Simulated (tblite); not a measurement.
# C7H13B: the cost of one run

The runs use tblite 0.8.0 and PySCF 2.14.0, with density-fitted response routines of our own; the level of theory stands in each step. All values are computed, except where a source is named. Atoms are numbered from 0 throughout.

**1. The starting structure**

21 atoms, charge 0, multiplicity 1; geometry from: force field or distance geometry start.

Bonds of the start (Å): B0–C1 1.59, C1–C2 1.49, C2–C3 1.19, C3–C4 1.47, C1–C5 1.55, C5–C6 1.53, C6–C7 1.53, B0–H8 1.18, B0–H9 1.19, C1–H10 1.11, C4–H11 1.11, C4–H12 1.10, C4–H13 1.10, C5–H14 1.12, C5–H15 1.11, C6–H16 1.11, C6–H17 1.11, C7–H18 1.11, C7–H19 1.11, C7–H20 1.12.

**2. Geometry optimisation with GFN2-xTB**

Job settings and geometry (Å):

```
{"job": {"kind": "relax", "xc": "GFN2-xTB", "basis": "xTB"}, "charge": 0, "multiplicity": 1}
B     -0.000000     0.149100    -2.155000
C      0.231500     0.558800    -0.635400
C      1.623500     0.188400    -0.265800
C      2.744600    -0.097000     0.017900
C      4.115800    -0.466600     0.392300
C     -0.757000    -0.138500     0.331400
C     -2.178600     0.421000     0.198600
C     -3.118500    -0.247500     1.199600
H      0.663300     0.628300    -3.002500
H     -0.843500    -0.636000    -2.446000
H      0.133100     1.654900    -0.533000
H      4.670500     0.444900     0.681300
H      4.610000    -0.935600    -0.476700
H      4.106100    -1.179800     1.231100
H     -0.416000     0.036700     1.383600
H     -0.758900    -1.235400     0.164800
H     -2.173000     1.516000     0.398600
H     -2.566400     0.239500    -0.825000
H     -2.785400    -0.065300     2.242800
H     -3.160500    -1.345100     1.016300
H     -4.149600     0.173000     1.080900
```

Command:

```bash
> OMP_NUM_THREADS=1 python probes_run.py task.json out
```

One launch serves the whole session: the jobs run in the order shown.

**Question.** How long does this first job take on 1 thread of Intel Xeon at 2.50GHz, shared host, and how much memory does it need?

About 2.4 s, with a peak of 0.18 GiB.
